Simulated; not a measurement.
# TlSnF3: the cost of one run

Program: an electronic-structure code. Level of theory: DFT PBE, scalar-relativistic, plane waves, PAW. These are calculated values, not measurements.

## 1. The structure to begin with

It takes space group Pm-3m (No. 221, cubic). Conventional cell: a = 4.271 Å, b = 4.271 Å, c = 4.271 Å, α = 90.00°, β = 90.00°, γ = 90.00°. Tl (site symmetry m-3m) is surrounded by 12 F at 3.02 Å. Sn (site symmetry m-3m) is surrounded by 6 F at 2.14 Å. Around F (site symmetry 4/mmm) lie 2 Sn at 2.14 Å and 4 Tl at 3.02 Å.

Structure file:

```cif
data_structure
_symmetry_space_group_name_H-M 'P 1'
_symmetry_Int_Tables_number 1
_cell_length_a 4.2708
_cell_length_b 4.2708
_cell_length_c 4.2708
_cell_angle_alpha 90.000
_cell_angle_beta 90.000
_cell_angle_gamma 90.000
_cell_volume 77.90
loop_
_atom_site_label
_atom_site_type_symbol
_atom_site_fract_x
_atom_site_fract_y
_atom_site_fract_z
_atom_site_occupancy
Tl1 Tl 0.50000 0.50000 0.50000 1
Sn1 Sn 0.00000 0.00000 0.00000 1
F1 F 0.50000 0.00000 0.00000 1
F2 F 0.00000 0.50000 0.00000 1
F3 F 0.00000 0.00000 0.50000 1
```

The cell is invented: perovskite family, tilts a0a0a0 (Pm-3m, No. 221). Its size is a rough estimate.

## 2. Probe: one point on a coarse mesh

input.yaml reads:

```yaml
crystal:
  lattice:
    - [4.27080983, 0.0, 0.0]
    - [0.0, 4.27080983, 0.0]
    - [0.0, 0.0, 4.27080983]
  atoms:
    - { symbol: Tl, position: [0.5, 0.5, 0.5] }
    - { symbol: Sn, position: [0.0, 0.0, 0.0] }
    - { symbol: F, position: [0.5, 0.0, 0.0] }
    - { symbol: F, position: [0.0, 0.5, 0.0] }
    - { symbol: F, position: [0.0, 0.0, 0.5] }
basis:
  ecutwfc: 420
kpoints:
  mp_grid: { grid: [4, 4, 4] }
hamiltonian:
  xc: pbe
scf:
  occupations: { method: gaussian, width: 0.1 }
  lower_state_search: "off"
output:
  forces: true
  stress: true
  eigenvalues: true
```

Run with:

```bash
dft run input.yaml --threads 1 --pin off --max-ram 2560MiB --backend cpu --events-out ev --progress --plain --runs-dir out
```

What time and memory should one allow on 1 thread of Arm Neoverse V2, shared host?

About 1.3 s, with a peak of 0.32 GiB.
